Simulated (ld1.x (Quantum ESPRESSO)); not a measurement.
**Pseudopotential generation for francium: PAW, PBE**

Aim: build the potential from the settings below, then test how well it stands in for the atom: other configurations, scattering, ghost states and the plane-wave cutoff that it needs.

Method: ld1.x (Quantum ESPRESSO) 7.5, PBE, scalar-relativistic.

## (1) Starting point

The settings as typed:

* element: francium (Fr, Z = 87)
* type: PAW
* frozen core: [Xe] 4f14 5d10
* valence charge: 9
* reference configuration: 6s2 6p6 6d0 7s0 7p1
* partial waves: 6s (bound): rcut 2.25, rcutus 2.70 bohr; 7s (bound, empty): rcut 2.25, rcutus 2.70 bohr; 6p (bound): rcut 4.10, rcutus 4.75 bohr; 7p (bound): rcut 4.10, rcutus 4.75 bohr; 6d (bound, empty): rcut 3.00, rcutus 4.20 bohr; 6d channel at 2.4 Ry: rcut 3.00, rcutus 4.20 bohr; 5f channel at 0.1 Ry: rcut 2.80, rcutus 3.80 bohr; 5f channel at 2.55 Ry: rcut 2.80, rcutus 3.80 bohr
* local potential: all-electron potential smoothed inside 2.80 bohr (lloc = -1)
* core correction: Bessel-smoothed model core inside 1.80 bohr
* augmentation charge: BG, radius 2.50 bohr

An earlier all-electron run gives the scale for the radii.

All-electron outer shells of the reference configuration (PBE, scalar-relativistic, ld1.x):

```csv
shell,level (eV),outermost node (bohr),outermost maximum (bohr)
5p,-145.03,0.44,0.79
5d,-59.11,0.47,0.90
6s,-29.94,0.88,1.58
6p,-13.64,1.01,1.93
7s,-2.93,2.11,4.41
7p,-1.27,2.77,7.09
6d,-1.01,1.28,3.70
```

## (2) The generation run

Input file Fr.in:

```
 &input
   title='Fr', zed=87., rel=1, dft='PBE', iswitch=3,
   config='[Rn] 5f-2 6d0 7s0 7p1',
   nld=4, rlderiv=5.15, eminld=-4.0, emaxld=5.0, deld=0.02
 /
 &inputp
   pseudotype=3, lpaw=.true., tm=.true., lloc=-1, rcloc=2.80,
   nlcc=.true., new_core_ps=.true., rcore=1.80,
   which_augfun='BG', rmatch_augfun=2.50,
   file_pseudopw='Fr.UPF', file_wfcaegen='ae.wfc', file_wfcncgen='nc.wfc', file_beta='beta', file_chi='chi', file_wfcusgen='us.wfc'
 /
8
6S  1  0   2.00   0.00  2.25  2.70  0.0
7S  2  0   0.00   0.00  2.25  2.70  0.0
6P  2  1   6.00   0.00  4.10  4.75  0.0
7P  3  1   1.00   0.00  4.10  4.75  0.0
6D  3  2   0.00   0.00  3.00  4.20  0.0
6D  3  2   0.00   2.40  3.00  4.20  0.0
5F  4  3  -2.00   0.10  2.80  3.80  0.0
5F  4  3  -2.00   2.55  2.80  3.80  0.0
 &test
   configts(1)='6s2 6p6 6d0 7s0 7p1'
 /
```

Launch:

```
$ ld1.x < Fr.in > Fr.out
```

What the program wrote to Fr.out (without the banner and most projector matrices):

```text
     Program LD1 v.7.5
     --------------------------- All-electron run ----------------------------

     Fr
     scalar relativistic calculation

     atomic number is 87.00
     dft =PBE   lsd =0 sic =0 latt =0  beta=0.20 tr2=1.0E-14
     Exchange-correlation= PBE
                           (   1   4   3   4   0   0   0)
     mesh =1287 r(mesh) = 100.39294 a.u. xmin = -7.00 dx = 0.01250
     1 Ry =  13.60569312 eV, c = 137.03599908

     n l     nl                  e(Ry)          e(Ha)          e(eV)
     1 0     1S 1( 2.00)     -7454.3652     -3727.1826   -101421.8055
     2 0     2S 1( 2.00)     -1363.7543      -681.8772    -18554.8229
     2 1     2P 1( 6.00)     -1152.2320      -576.1160    -15676.9148
     3 0     3S 1( 2.00)      -336.4800      -168.2400     -4578.0433
     3 1     3P 1( 6.00)      -276.8956      -138.4478     -3767.3570
     4 0     4S 1( 2.00)       -81.4927       -40.7464     -1108.7651
     4 1     4P 1( 6.00)       -62.0001       -31.0000      -843.5537
     3 2     3D 1(10.00)      -220.8812      -110.4406     -3005.2423
     5 0     5S 1( 2.00)       -16.4104        -8.2052      -223.2755
     5 1     5P 1( 6.00)       -10.6597        -5.3298      -145.0324
     4 2     4D 1(10.00)       -40.9286       -20.4643      -556.8626
     6 0     6S 1( 2.00)        -2.2005        -1.1002       -29.9390
     5 2     5D 1(10.00)        -4.3442        -2.1721       -59.1052
     4 3     4F 1(14.00)       -18.0561        -9.0281      -245.6661
     6 1     6P 1( 6.00)        -1.0025        -0.5013       -13.6403
     6 2     6D 1( 0.00)        -0.0744        -0.0372        -1.0129
     7 0     7S 1( 0.00)        -0.2156        -0.1078        -2.9339
     7 1     7P 1( 1.00)        -0.0935        -0.0468        -1.2726

     final scf error:  5.1E-15 reached in  28 iterations

     Etot =  -48517.090508 Ry,  -24258.545254 Ha, -660108.644679 eV

     Ekin =   55907.613091 Ry,   27953.806546 Ha,  760661.826955 eV
     Encl = -121910.077815 Ry,  -60955.038907 Ha,-1658671.107348 eV
     Eh   =   18341.048198 Ry,    9170.524099 Ha,  249542.673331 eV
     Exc  =    -855.673982 Ry,    -427.836991 Ha,  -11642.037617 eV

     normalization and overlap integrals

     s(1S/1S) =  1.000000  <r> =   0.0148  <r2> =    0.0003  r(max) =   0.0090
     s(2S/2S) =  1.000000  <r> =   0.0622  <r2> =    0.0046  r(max) =   0.0528
     s(2P/2P) =  1.000000  <r> =   0.0572  <r2> =    0.0040  r(max) =   0.0443
     s(3S/3S) =  1.000000  <r> =   0.1604  <r2> =    0.0295  r(max) =   0.1491
     s(3P/3P) =  1.000000  <r> =   0.1635  <r2> =    0.0310  r(max) =   0.1491
     s(4S/4S) =  1.000000  <r> =   0.3501  <r2> =    0.1382  r(max) =   0.3317
     s(4P/4P) =  1.000000  <r> =   0.3751  <r2> =    0.1597  r(max) =   0.3531
     s(3D/3D) =  1.000000  <r> =   0.1484  <r2> =    0.0258  r(max) =   0.1220
     s(5S/5S) =  1.000000  <r> =   0.7497  <r2> =    0.6283  r(max) =   0.7023
     s(5P/5P) =  1.000000  <r> =   0.8475  <r2> =    0.8069  r(max) =   0.7859
     s(4D/4D) =  1.000000  <r> =   0.3914  <r2> =    0.1764  r(max) =   0.3576
     s(6S/6S) =  1.000000  <r> =   1.7609  <r2> =    3.4761  r(max) =   1.5826
     s(5D/5D) =  1.000000  <r> =   1.0341  <r2> =    1.2213  r(max) =   0.9018
     s(4F/4F) =  1.000000  <r> =   0.3972  <r2> =    0.1863  r(max) =   0.3156
     s(6P/6P) =  1.000000  <r> =   2.2434  <r2> =    5.7031  r(max) =   1.9330
     s(6D/6D) =  1.000000  <r> =   5.9656  <r2> =   44.2711  r(max) =   3.7028
     s(7S/7S) =  1.000000  <r> =   5.3904  <r2> =   33.2029  r(max) =   4.4110
     s(7P/7P) =  1.000000  <r> =   8.0195  <r2> =   72.3078  r(max) =   7.0929

     ------------------------ End of All-electron run ------------------------

     --------------------- Generating PAW atomic setup --------------------

      Generating local potential from pseudized AE potential:
      Matching radius rcloc =   2.8000

      Local pseudo, rcloc= 2.813 Estimated cut-off energy=     3.16 Ry

      Computing core charge for nlcc:

       r > 1.82 : true rho core
      Core charge pseudized with two Bessel functions
      Integrated core pseudo-charge :  10.49
      Wfc-us  6S rcutus= 2.675  Estimated cut-off energy=     7.62 Ry
      Wfc-us  7S rcutus= 2.675  Estimated cut-off energy=    15.11 Ry
      Wfc-us  6P rcutus= 4.755  Estimated cut-off energy=     3.98 Ry
      Wfc-us  7P rcutus= 4.755  Estimated cut-off energy=     7.42 Ry
      Wfc-us  6D rcutus= 4.196  Estimated cut-off energy=     6.34 Ry
      Wfc-us  6D rcutus= 4.196  Estimated cut-off energy=     7.54 Ry
      Wfc-us  5F rcutus= 3.797  Estimated cut-off energy=    10.04 Ry
      Wfc-us  5F rcutus= 3.797  Estimated cut-off energy=    13.18 Ry

     Required augmentation: BG   radius:    2.500000
     Message from routine us2paw:
     WARNING: using Bloechl style augmentation functions is not a good idea, as analytical overlap are not implemented in pwscf: use BESSEL or GAUSS instead.
     Message from routine us2paw:
     WARNING: using Bloechl style augmentation functions is not a good idea, as analytical overlap are not implemented in pwscf: use BESSEL or GAUSS instead.
     Message from routine us2paw:
     WARNING: using Bloechl style augmentation functions is not a good idea, as analytical overlap are not implemented in pwscf: use BESSEL or GAUSS instead.
     Message from routine us2paw:
     WARNING: using Bloechl style augmentation functions is not a good idea, as analytical overlap are not implemented in pwscf: use BESSEL or GAUSS instead.
     [... 1 repeated line left out ...]
     WARNING: using Bloechl style augmentation functions is not a good idea, as analytical overlap are not implemented in pwscf: use BESSEL or GAUSS instead.
     [... 1 repeated line left out ...]
     WARNING: using Bloechl style augmentation functions is not a good idea, as analytical overlap are not implemented in pwscf: use BESSEL or GAUSS instead.
     [... 1 repeated line left out ...]
     WARNING: using Bloechl style augmentation functions is not a good idea, as analytical overlap are not implemented in pwscf: use BESSEL or GAUSS instead.
     [... 1 repeated line left out ...]
     WARNING: using Bloechl style augmentation functions is not a good idea, as analytical overlap are not implemented in pwscf: use BESSEL or GAUSS instead.
     [... 1 repeated line left out ...]
     WARNING: using Bloechl style augmentation functions is not a good idea, as analytical overlap are not implemented in pwscf: use BESSEL or GAUSS instead.
     [... 1 repeated line left out ...]
     WARNING: using Bloechl style augmentation functions is not a good idea, as analytical overlap are not implemented in pwscf: use BESSEL or GAUSS instead.
     [... 1 repeated line left out ...]
     WARNING: using Bloechl style augmentation functions is not a good idea, as analytical overlap are not implemented in pwscf: use BESSEL or GAUSS instead.
     [... 1 repeated line left out ...]
     WARNING: using Bloechl style augmentation functions is not a good idea, as analytical overlap are not implemented in pwscf: use BESSEL or GAUSS instead.
     [... 1 repeated line left out ...]
     WARNING: using Bloechl style augmentation functions is not a good idea, as analytical overlap are not implemented in pwscf: use BESSEL or GAUSS instead.
     [... 1 repeated line left out ...]
     WARNING: using Bloechl style augmentation functions is not a good idea, as analytical overlap are not implemented in pwscf: use BESSEL or GAUSS instead.
     [... 1 repeated line left out ...]
     WARNING: using Bloechl style augmentation functions is not a good idea, as analytical overlap are not implemented in pwscf: use BESSEL or GAUSS instead.
     [... 1 repeated line left out ...]
     WARNING: using Bloechl style augmentation functions is not a good idea, as analytical overlap are not implemented in pwscf: use BESSEL or GAUSS instead.
     [... 1 repeated line left out ...]
     WARNING: using Bloechl style augmentation functions is not a good idea, as analytical overlap are not implemented in pwscf: use BESSEL or GAUSS instead.
     [... 1 repeated line left out ...]
     WARNING: using Bloechl style augmentation functions is not a good idea, as analytical overlap are not implemented in pwscf: use BESSEL or GAUSS instead.
     [... 1 repeated line left out ...]
     WARNING: using Bloechl style augmentation functions is not a good idea, as analytical overlap are not implemented in pwscf: use BESSEL or GAUSS instead.
     [... 1 repeated line left out ...]
     WARNING: using Bloechl style augmentation functions is not a good idea, as analytical overlap are not implemented in pwscf: use BESSEL or GAUSS instead.
     [... 1 repeated line left out ...]
     WARNING: using Bloechl style augmentation functions is not a good idea, as analytical overlap are not implemented in pwscf: use BESSEL or GAUSS instead.
     [... 1 repeated line left out ...]
     WARNING: using Bloechl style augmentation functions is not a good idea, as analytical overlap are not implemented in pwscf: use BESSEL or GAUSS instead.
     [... 1 repeated line left out ...]
     WARNING: using Bloechl style augmentation functions is not a good idea, as analytical overlap are not implemented in pwscf: use BESSEL or GAUSS instead.
     [... 1 repeated line left out ...]
     WARNING: using Bloechl style augmentation functions is not a good idea, as analytical overlap are not implemented in pwscf: use BESSEL or GAUSS instead.
     [... 1 repeated line left out ...]
     WARNING: using Bloechl style augmentation functions is not a good idea, as analytical overlap are not implemented in pwscf: use BESSEL or GAUSS instead.
     [... 1 repeated line left out ...]
     WARNING: using Bloechl style augmentation functions is not a good idea, as analytical overlap are not implemented in pwscf: use BESSEL or GAUSS instead.
     [... 1 repeated line left out ...]
     WARNING: using Bloechl style augmentation functions is not a good idea, as analytical overlap are not implemented in pwscf: use BESSEL or GAUSS instead.
     [... 1 repeated line left out ...]
     WARNING: using Bloechl style augmentation functions is not a good idea, as analytical overlap are not implemented in pwscf: use BESSEL or GAUSS instead.
     [... 1 repeated line left out ...]
     WARNING: using Bloechl style augmentation functions is not a good idea, as analytical overlap are not implemented in pwscf: use BESSEL or GAUSS instead.
     [... 1 repeated line left out ...]
     WARNING: using Bloechl style augmentation functions is not a good idea, as analytical overlap are not implemented in pwscf: use BESSEL or GAUSS instead.
     Gaussians generated with zeta:     5.405625

     Estimated PAW energy = -885.307581 Ryd

     The PAW screened D coefficients
     3.48287     1.36066     0.00000     0.00000     0.00000     0.00000
     0.00000     0.00000
     1.36066     0.49524     0.00000     0.00000     0.00000     0.00000
     0.00000     0.00000
     0.00000     0.00000    -0.66214     0.42342     0.00000     0.00000
     0.00000     0.00000
     0.00000     0.00000     0.42342     0.58295     0.00000     0.00000
     0.00000     0.00000
     0.00000     0.00000     0.00000     0.00000     0.03086     0.03434
     0.00000     0.00000
     0.00000     0.00000     0.00000     0.00000     0.03434     0.29505
     0.00000     0.00000
     0.00000     0.00000     0.00000     0.00000     0.00000     0.00000
    -0.02382     0.04476
     0.00000     0.00000     0.00000     0.00000     0.00000     0.00000
     0.04476     0.30903

     The PAW descreened D coefficients (US)
    -2.03554    -1.08344     0.00000     0.00000     0.00000     0.00000
     0.00000     0.00000
    -1.08344    -0.52782     0.00000     0.00000     0.00000     0.00000
     0.00000     0.00000
     0.00000     0.00000     7.78299    -2.21285     0.00000     0.00000
     0.00000     0.00000
     0.00000     0.00000    -2.21285    -4.72392     0.00000     0.00000
     0.00000     0.00000
     0.00000     0.00000     0.00000     0.00000     0.29430     1.10713
     0.00000     0.00000
     0.00000     0.00000     0.00000     0.00000     1.10713     1.43309
     0.00000     0.00000
     0.00000     0.00000     0.00000     0.00000     0.00000     0.00000
     0.58676     1.00572
     0.00000     0.00000     0.00000     0.00000     0.00000     0.00000
     1.00572     0.93615

     ------------------- End of pseudopotential generation -------------------

     [... the all-electron block is printed once more ...]


     Computing logarithmic derivative in   5.15703
     Computing logarithmic derivative in   5.15703
     Computing the partial wave expansion
     R is outside the sphere for l=    0 j= 0.00
     R is outside the sphere for l=    0 j= 0.00
     R is outside the sphere for l=    1 j= 0.00
     R is outside the sphere for l=    1 j= 0.00
     R is outside the sphere for l=    2 j= 0.00
     R is outside the sphere for l=    2 j= 0.00
     R is outside the sphere for l=    3 j= 0.00
     R is outside the sphere for l=    3 j= 0.00

     ---------------------- Testing the pseudopotential ----------------------

     Fr
     scalar relativistic calculation

     atomic number is 87.00   valence charge is  9.00
     dft = SLA  PW   PBX  PBC   lsd =0 sic =0 latt =0  beta=0.20 tr2=1.0E-14
     mesh =1287 r(mesh) = 100.39294 xmin = -7.00 dx = 0.01250

     n l     nl             e AE (Ry)        e PS (Ry)    De AE-PS (Ry)
     1 0     6S   1( 2.00)       -2.20047       -2.20047       -0.00000
     2 1     6P   1( 6.00)       -1.00254       -1.00254       -0.00000
     3 2     6D   1( 0.00)       -0.07445       -0.07445       -0.00000
     2 0     7S   1( 0.00)       -0.21564       -0.21564       -0.00000
     3 1     7P   1( 1.00)       -0.09354       -0.09354       -0.00000

     eps = 8.5E-15  iter = 15

     Etot =  -48517.090508 Ry,  -24258.545254 Ha, -660108.644679 eV
     Etotps =  -885.307580 Ry,    -442.653790 Ha,  -12045.223260 eV

     Ekin =      85.440180 Ry,      42.720090 Ha,    1162.472867 eV
     Encl =    -144.671027 Ry,     -72.335514 Ha,   -1968.349602 eV
     Ehrt =      29.597253 Ry,      14.798626 Ha,     402.691138 eV
     Ecxc =    -855.673986 Ry,    -427.836993 Ha,  -11642.037663 eV
     (Ecc =     -15.775184 Ry,      -7.887592 Ha,    -214.632316 eV)

     ---------------------- End of pseudopotential test ----------------------
```

It took 2.8 s on 1 thread of Neoverse-V1, shared host. This counts the later configuration tests of the new file too.

All-electron and pseudo partial waves u(r) = r·R(r), from the program's wave files:

```csv
r (bohr),7p AE,7p PS,6d AE,6d PS
0.238,0.0416,0.0251,0.0702,0.0007
0.475,-0.0285,0.0958,-0.0121,0.0056
0.712,-0.0822,0.2002,-0.1381,0.0179
0.950,-0.0156,0.3214,-0.1252,0.0401
1.188,0.0700,0.4388,-0.0402,0.0724
1.425,0.1265,0.5327,0.0594,0.1136
1.662,0.1479,0.5889,0.1498,0.1610
1.900,0.1408,0.5988,0.2241,0.2113
2.137,0.1142,0.5614,0.2812,0.2601
2.375,0.0757,0.4823,0.3235,0.3039
2.612,0.0313,0.3738,0.3532,0.3399
2.850,-0.0152,0.2495,0.3733,0.3667
3.088,-0.0611,0.1245,0.3859,0.3843
3.325,-0.1046,0.0115,0.3930,0.3937
3.562,-0.1451,-0.0825,0.3961,0.3971
3.800,-0.1823,-0.1549,0.3962,0.3967
4.037,-0.2157,-0.2070,0.3941,0.3942
4.275,-0.2455,-0.2440,0.3903,0.3903
4.512,-0.2716,-0.2716,0.3852,0.3852
4.750,-0.2945,-0.2945,0.3791,0.3791
4.988,-0.3144,-0.3144,0.3726,0.3726
5.225,-0.3321,-0.3321,0.3666,0.3666
5.462,-0.3481,-0.3481,0.3613,0.3613
5.700,-0.3619,-0.3619,0.3560,0.3560
5.938,-0.3733,-0.3733,0.3505,0.3505
6.175,-0.3823,-0.3823,0.3446,0.3446
```

[end of part 1 of 2]
